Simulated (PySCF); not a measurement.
# C3H6AlFS: electronic excitations at several levels of theory, part 2 of 2

PySCF 2.14.0. Atoms count from 0. Earlier steps stand in the parts before.

## Step 9: Excited states and response: CAM-B3LYP/def2-SVPD

What the job is given:

```
{"job": {"kind": "uv", "xc": "CAM-B3LYP", "basis": "def2-SVPD", "ip": true}, "charge": 0, "multiplicity": 1}
C     -2.071641    -0.270514     0.473378
Al    -0.774879     0.401808    -0.815927
S      0.762105    -1.127754    -1.566559
C      2.010799    -0.606406    -0.470057
C      1.914156     0.413074     0.378214
F      0.702176     1.118295     0.390296
H     -1.583983    -0.876484     1.254460
H     -2.808800    -0.924537    -0.023234
H     -2.636618     0.536716     0.967840
H     -1.029724     1.636963    -1.777684
H      2.954688    -1.159030    -0.485127
H      2.613239     0.830509     1.097367
```

Method: TDDFT CAM-B3LYP/def2-SVPD, vertical, gas phase, core orbitals frozen in the response.

Log:

```text
coarse grid: 11312 points
cycle   1  E = -857.8123758342  dE =  5.486e-01  |g| = 4.802e-01  |ddm| = 4.755e+00
cycle   2  E = -857.8180324174  dE = -5.657e-03  |g| = 4.977e-01  |ddm| = 1.522e+00
cycle   3  E = -857.8757418564  dE = -5.771e-02  |g| = 5.646e-02  |ddm| = 6.952e-01
cycle   4  E = -857.8764291864  dE = -6.873e-04  |g| = 2.834e-02  |ddm| = 1.093e-01
cycle   5  E = -857.8766189743  dE = -1.898e-04  |g| = 5.886e-03  |ddm| = 3.902e-02
cycle   6  E = -857.8766303046  dE = -1.133e-05  |g| = 1.645e-03  |ddm| = 1.551e-02
cycle   7  E = -857.8766311670  dE = -8.624e-07  |g| = 6.242e-04  |ddm| = 4.418e-03
final grid: 101096 points
cycle   8  E = -857.9838956253  dE = -1.931e-05  |g| = 4.556e-03  |ddm| = 4.588e-02
cycle   9  E = -857.9838940414  dE =  1.584e-06  |g| = 5.613e-03  |ddm| = 1.019e-02
cycle  10  E = -857.9838997847  dE = -5.743e-06  |g| = 3.939e-04  |ddm| = 5.139e-03
cycle  11  E = -857.9838998130  dE = -2.830e-08  |g| = 1.596e-04  |ddm| = 5.940e-04
cycle  12  E = -857.9838998195  dE = -6.480e-09  |g| = 3.660e-05  |ddm| = 2.503e-04
cycle  13  E = -857.9838998198  dE = -3.613e-10  |g| = 1.415e-05  |ddm| = 9.648e-05
converged SCF energy = -857.9838998198

Static polarisability (au): isotropic 83.111, principal 71.077 87.326 90.930

Singlet excitations
state   eV       nm        f      main configurations
  1   5.2972    234.1   0.00469   H->L+1 0.49, H->L 0.36
  2   5.5629    222.9   0.14567   H->L 0.53, H->L+1 0.38
  3   5.6003    221.4   0.03005   H->L+2 0.67, H->L+4 0.13
  4   6.2744    197.6   0.01673   H->L+3 0.46, H->L+4 0.15, H->L+5 0.14
  5   6.5792    188.4   0.00025   H-1->L 0.53, H-2->L 0.14, H-1->L+2 0.14
  6   6.7154    184.6   0.01925   H->L+4 0.52, H->L+5 0.17
  7   6.7769    183.0   0.01066   H-1->L+1 0.49, H-1->L 0.23, H-1->L+2 0.12
  8   6.8581    180.8   0.01065   H-2->L+1 0.51, H-2->L 0.26
  9   6.9874    177.4   0.05302   H->L+3 0.35, H->L+5 0.29, H->L+2 0.10
 10   7.1825    172.6   0.00026   H->L+6 0.53, H->L+7 0.27, H->L+5 0.09

Triplet excitations (Tamm-Dancoff, eV): 3.7423 4.9963 5.3205 5.9962
Vertical ionisation energy (delta-SCF) = 8.6099 eV
```

Run time: 57 s. Hardware: 1 thread of Arm Neoverse V1, shared host; peak memory 0.96 GiB.

In short: HOMO -7.81 eV, LUMO 0.65 eV; lowest singlet 5.30 eV.

## Step 10: TDDFT and polarisability: wB97X-D/def2-SVPD

Same as in step 9 but for these lines:

```diff
@@ -1,2 +1,2 @@
-{"job": {"kind": "uv", "xc": "CAM-B3LYP", "basis": "def2-SVPD", "ip": true}, "charge": 0, "multiplicity": 1}
+{"job": {"kind": "uv", "xc": "wB97X-D", "basis": "def2-SVPD", "ip": true}, "charge": 0, "multiplicity": 1}
 C     -2.071641    -0.270514     0.473378
```

Level: TDDFT wB97X-D/def2-SVPD, vertical, gas phase, core orbitals frozen in the response.

Log:

```text
coarse grid: 11312 points
cycle   1  E = -857.8174155451  dE =  5.580e-01  |g| = 4.784e-01  |ddm| = 4.648e+00
cycle   2  E = -857.8392015494  dE = -2.179e-02  |g| = 4.397e-01  |ddm| = 1.543e+00
cycle   3  E = -857.8829416453  dE = -4.374e-02  |g| = 5.357e-02  |ddm| = 6.640e-01
cycle   4  E = -857.8836413685  dE = -6.997e-04  |g| = 2.611e-02  |ddm| = 1.115e-01
cycle   5  E = -857.8838070257  dE = -1.657e-04  |g| = 6.493e-03  |ddm| = 4.066e-02
cycle   6  E = -857.8838207567  dE = -1.373e-05  |g| = 1.871e-03  |ddm| = 1.641e-02
cycle   7  E = -857.8838221227  dE = -1.366e-06  |g| = 9.813e-04  |ddm| = 4.709e-03
final grid: 101096 points
cycle   8  E = -857.9869161216  dE = -8.457e-05  |g| = 7.092e-03  |ddm| = 1.002e-01
cycle   9  E = -857.9869174440  dE = -1.322e-06  |g| = 7.363e-03  |ddm| = 1.833e-02
cycle  10  E = -857.9869263088  dE = -8.865e-06  |g| = 7.423e-04  |ddm| = 6.463e-03
cycle  11  E = -857.9869264350  dE = -1.262e-07  |g| = 2.936e-04  |ddm| = 1.928e-03
cycle  12  E = -857.9869264593  dE = -2.427e-08  |g| = 8.751e-05  |ddm| = 6.660e-04
cycle  13  E = -857.9869264616  dE = -2.339e-09  |g| = 2.522e-05  |ddm| = 1.835e-04
cycle  14  E = -857.9869264619  dE = -2.501e-10  |g| = 8.089e-06  |ddm| = 6.909e-05
converged SCF energy = -857.9869264619

Static polarisability (au): isotropic 83.072, principal 71.171 87.087 90.958

Singlet excitations
state   eV       nm        f      main configurations
  1   5.4116    229.1   0.00635   H->L+1 0.78, H->L 0.08
  2   5.6065    221.1   0.17135   H->L 0.86, H->L+1 0.09
  3   5.7637    215.1   0.00300   H->L+2 0.63, H->L+4 0.20
  4   6.4148    193.3   0.02134   H->L+3 0.36, H->L+4 0.26
  5   6.6020    187.8   0.00018   H-1->L 0.69, H-2->L 0.23
  6   6.8698    180.5   0.01161   H-1->L+1 0.77
  7   6.9183    179.2   0.00983   H-2->L+1 0.64
  8   6.9634    178.1   0.01753   H->L+4 0.36, H->L+2 0.12, H-2->L+1 0.11
  9   7.2828    170.2   0.07231   H->L+5 0.30, H->L+3 0.28, H->L+2 0.09
 10   7.4031    167.5   0.00088   H->L+7 0.31, H->L+6 0.31, H->L+5 0.23

Triplet excitations (Tamm-Dancoff, eV): 3.8460 5.1270 5.5148 6.1766
Vertical ionisation energy (delta-SCF) = 8.6077 eV
```

Wall time 52 s (1 thread of Arm Neoverse V1, shared host); peak memory 0.89 GiB.

In short: HOMO -8.34 eV, LUMO 1.36 eV; lowest singlet 5.41 eV.

## Step 11: TDDFT and polarisability: LC-wPBE/def2-SVPD

Same as in step 10 but for these lines:

```diff
@@ -1,2 +1,2 @@
-{"job": {"kind": "uv", "xc": "wB97X-D", "basis": "def2-SVPD", "ip": true}, "charge": 0, "multiplicity": 1}
+{"job": {"kind": "uv", "xc": "LC-wPBE", "basis": "def2-SVPD", "ip": true}, "charge": 0, "multiplicity": 1}
 C     -2.071641    -0.270514     0.473378
```

Level: TDDFT LC-wPBE/def2-SVPD, vertical, gas phase, core orbitals frozen in the response.

Log:

```text
coarse grid: 11312 points
cycle   1  E = -857.5286673480  dE =  6.168e-01  |g| = 4.835e-01  |ddm| = 4.680e+00
cycle   2  E = -857.5655797003  dE = -3.691e-02  |g| = 3.940e-01  |ddm| = 1.511e+00
cycle   3  E = -857.5995243927  dE = -3.394e-02  |g| = 6.034e-02  |ddm| = 6.346e-01
cycle   4  E = -857.6004507431  dE = -9.264e-04  |g| = 3.073e-02  |ddm| = 1.444e-01
cycle   5  E = -857.6006861309  dE = -2.354e-04  |g| = 7.258e-03  |ddm| = 5.128e-02
cycle   6  E = -857.6007085392  dE = -2.241e-05  |g| = 2.020e-03  |ddm| = 2.122e-02
cycle   7  E = -857.6007106395  dE = -2.100e-06  |g| = 1.269e-03  |ddm| = 7.090e-03
final grid: 101096 points
cycle   8  E = -857.7327326160  dE = -3.190e-05  |g| = 1.022e-02  |ddm| = 6.556e-02
cycle   9  E = -857.7327259948  dE =  6.621e-06  |g| = 1.106e-02  |ddm| = 1.779e-02
cycle  10  E = -857.7327483672  dE = -2.237e-05  |g| = 5.810e-04  |ddm| = 7.992e-03
cycle  11  E = -857.7327477935  dE =  5.736e-07  |g| = 1.983e-04  |ddm| = 1.317e-03
cycle  12  E = -857.7327478076  dE = -1.403e-08  |g| = 6.649e-05  |ddm| = 4.688e-04
cycle  13  E = -857.7327478090  dE = -1.468e-09  |g| = 1.980e-05  |ddm| = 1.720e-04
cycle  14  E = -857.7327478093  dE = -2.331e-10  |g| = 8.689e-06  |ddm| = 8.094e-05
converged SCF energy = -857.7327478093

Static polarisability (au): isotropic 80.810, principal 68.979 85.301 88.151

Singlet excitations
state   eV       nm        f      main configurations
  1   5.7042    217.4   0.00616   H->L+1 0.59, H->L+6 0.10, H->L 0.08
  2   5.8344    212.5   0.18360   H->L+2 0.91
  3   6.1155    202.7   0.00136   H->L 0.30, H->L+1 0.21, H->L+4 0.14
  4   6.7381    184.0   0.02992   H->L+3 0.33, H-2->L+1 0.11, H->L+6 0.11
  5   7.0066    177.0   0.00025   H-1->L+2 0.73, H-2->L+2 0.10
  6   7.2118    171.9   0.01605   H-1->L+1 0.59
  7   7.2925    170.0   0.00781   H-2->L+1 0.48
  8   7.3999    167.5   0.01129   H->L+4 0.39, H->L 0.18, H->L+8 0.09
  9   7.7691    159.6   0.09498   H->L+3 0.26, H->L 0.14, H->L+6 0.10
 10   7.8380    158.2   0.00197   H->L+7 0.35, H->L+5 0.23, H->L+6 0.16

Triplet excitations (Tamm-Dancoff, eV): 3.7143 5.2402 5.7801 6.3097
Vertical ionisation energy (delta-SCF) = 8.7355 eV
```

Wall time 68 s (1 thread of Arm Neoverse V1, shared host); peak memory 0.84 GiB.

In short: HOMO -9.11 eV, LUMO 1.59 eV; lowest singlet 5.70 eV.

## Step 12: TDDFT and polarisability: PBE0/6-31G*

Same as in step 11 but for these lines:

```diff
@@ -1,2 +1,2 @@
-{"job": {"kind": "uv", "xc": "LC-wPBE", "basis": "def2-SVPD", "ip": true}, "charge": 0, "multiplicity": 1}
+{"job": {"kind": "uv", "xc": "PBE0", "basis": "6-31G*"}, "charge": 0, "multiplicity": 1}
 C     -2.071641    -0.270514     0.473378
```

Level: TDDFT PBE0/6-31G*, vertical, gas phase, core orbitals frozen in the response.

Log:

```text
coarse grid: 11312 points
cycle   1  E = -857.8618740288  dE =  5.284e-01  |g| = 5.000e-01  |ddm| = 3.183e+00
cycle   2  E = -857.8263168595  dE =  3.556e-02  |g| = 6.224e-01  |ddm| = 1.089e+00
cycle   3  E = -857.9253649846  dE = -9.905e-02  |g| = 9.669e-02  |ddm| = 6.601e-01
cycle   4  E = -857.9275237597  dE = -2.159e-03  |g| = 3.975e-02  |ddm| = 1.203e-01
cycle   5  E = -857.9279206542  dE = -3.969e-04  |g| = 9.490e-03  |ddm| = 4.256e-02
cycle   6  E = -857.9279403796  dE = -1.973e-05  |g| = 3.785e-03  |ddm| = 1.161e-02
cycle   7  E = -857.9279435569  dE = -3.177e-06  |g| = 6.706e-04  |ddm| = 3.657e-03
final grid: 101096 points
cycle   8  E = -857.8760767698  dE = -9.559e-06  |g| = 9.874e-03  |ddm| = 2.065e-02
cycle   9  E = -857.8760528649  dE =  2.390e-05  |g| = 1.401e-02  |ddm| = 2.332e-02
cycle  10  E = -857.8761017650  dE = -4.890e-05  |g| = 8.255e-04  |ddm| = 1.415e-02
cycle  11  E = -857.8761019222  dE = -1.572e-07  |g| = 2.035e-04  |ddm| = 8.816e-04
cycle  12  E = -857.8761019310  dE = -8.808e-09  |g| = 7.580e-05  |ddm| = 2.303e-04
cycle  13  E = -857.8761019323  dE = -1.267e-09  |g| = 3.277e-05  |ddm| = 1.020e-04
cycle  14  E = -857.8761019326  dE = -2.908e-10  |g| = 5.670e-06  |ddm| = 3.745e-05
converged SCF energy = -857.8761019326

Static polarisability (au): isotropic 68.316, principal 52.933 74.048 77.968

Singlet excitations
state   eV       nm        f      main configurations
  1   5.1247    241.9   0.00334   H->L+1 0.52, H->L 0.47
  2   5.7208    216.7   0.14446   H->L 0.49, H->L+1 0.45
  3   5.8231    212.9   0.00230   H->L+2 0.93
  4   6.4759    191.5   0.02000   H->L+3 0.70, H->L+4 0.16, H-1->L 0.09
  5   6.5780    188.5   0.00342   H-1->L 0.68, H-2->L 0.11, H-2->L+1 0.09
  6   6.6054    187.7   0.00199   H-1->L+1 0.74, H-2->L 0.22
  7   6.7814    182.8   0.00510   H-2->L+1 0.51, H-2->L 0.37, H-1->L+1 0.10
  8   7.0507    175.8   0.01476   H->L+4 0.64, H->L+3 0.17
  9   7.1646    173.1   0.03851   H-2->L+1 0.30, H-2->L 0.23, H-1->L 0.17
 10   7.6031    163.1   0.02399   H-1->L+2 0.80, H-2->L+2 0.16

Triplet excitations (Tamm-Dancoff, eV): 3.8223 4.9266 5.2903 6.1159
```

Wall time 12 s (1 thread of Arm Neoverse V1, shared host); peak memory 0.58 GiB.

This run: HOMO -6.32 eV, LUMO 0.06 eV; lowest singlet 5.12 eV.

## Step 13: Side by side: electronic excitations

Excitations and ground-state properties, with basis size and wall time:

```
                run  lowest singlet (eV)  brightest (eV)      f  gap (eV)  α (Å³)  μ (D)  functions   time
       HF/def2-SVPD                 6.02            6.42  0.182     10.78   11.57   2.93        182   14 s
      LDA/def2-SVPD                 4.44            4.78  0.077      4.04   13.12   2.40        182   69 s
      PBE/def2-SVPD                 4.53            4.84  0.057      4.13   12.94   2.45        182  2 min
    B3LYP/def2-SVPD                 4.96            5.31  0.108      5.71   12.54   2.53        182   46 s
     PBE0/def2-SVPD                 5.10            5.40  0.096      6.14   12.42   2.59        182   47 s
BHandHLYP/def2-SVPD                 5.47            5.78  0.146      8.06   12.05   2.67        182   47 s
CAM-B3LYP/def2-SVPD                 5.30            5.56  0.146      8.46   12.32   2.62        182   57 s
  wB97X-D/def2-SVPD                 5.41            5.61  0.171      9.71   12.31   2.67        182   52 s
  LC-wPBE/def2-SVPD                 5.70            5.83  0.184     10.70   11.97   2.77        182   68 s
        PBE0/6-31G*                 5.12            5.72  0.144      6.38   10.12   2.81        104   12 s
```

## Step 14: Summary of results

The summary covers parts 1 to 2.

| quantity | value |
| --- | --- |
| point group | C1 |
| rotational constants (main isotopes) | 3.14, 2.04, 1.45 GHz |
| lowest singlet (HF/def2-SVPD) | 6.02 eV (206 nm), f = 0.003 |
| brightest single state of those computed | state 2, 6.42 eV, f = 0.182 |
| lowest triplet | 3.53 eV |
| range of the lowest singlet | 4.44 to 6.02 eV |

In words: Single values in the summary come from the first sound run of each kind (HF/def2-SVPD), which need not be the best level. The start of the PBE0/def2-SVP relaxation was shaken at random by about 0.01 Å, so part of the energy gained, and of the first lengths quoted, undoes that. Relaxing lowered the energy by 0.256 eV in 20 steps; the close pair that moved most is C3–H10, from 1.036 to 1.094 Å. No frequency check was run at this level, so the end point may be a saddle. The first singlet state (HOMO→LUMO+1 0.45) lies at 6.02 eV and is weak; of the 10 states computed, the strongest absorption comes from states 2 to 3 together at 6.42 eV. The lowest triplet lies 2.50 eV below the lowest singlet (triplets in Tamm-Dancoff, singlets in full TDDFT). The lowest singlet runs from 4.44 eV (LDA/def2-SVPD) to 6.02 eV (HF/def2-SVPD), while the orbital gap spans 4.04 to 10.78 eV. The lowest state need not be the same one in every run. The runs solved for a few states only, so the brightest column depends on that window.
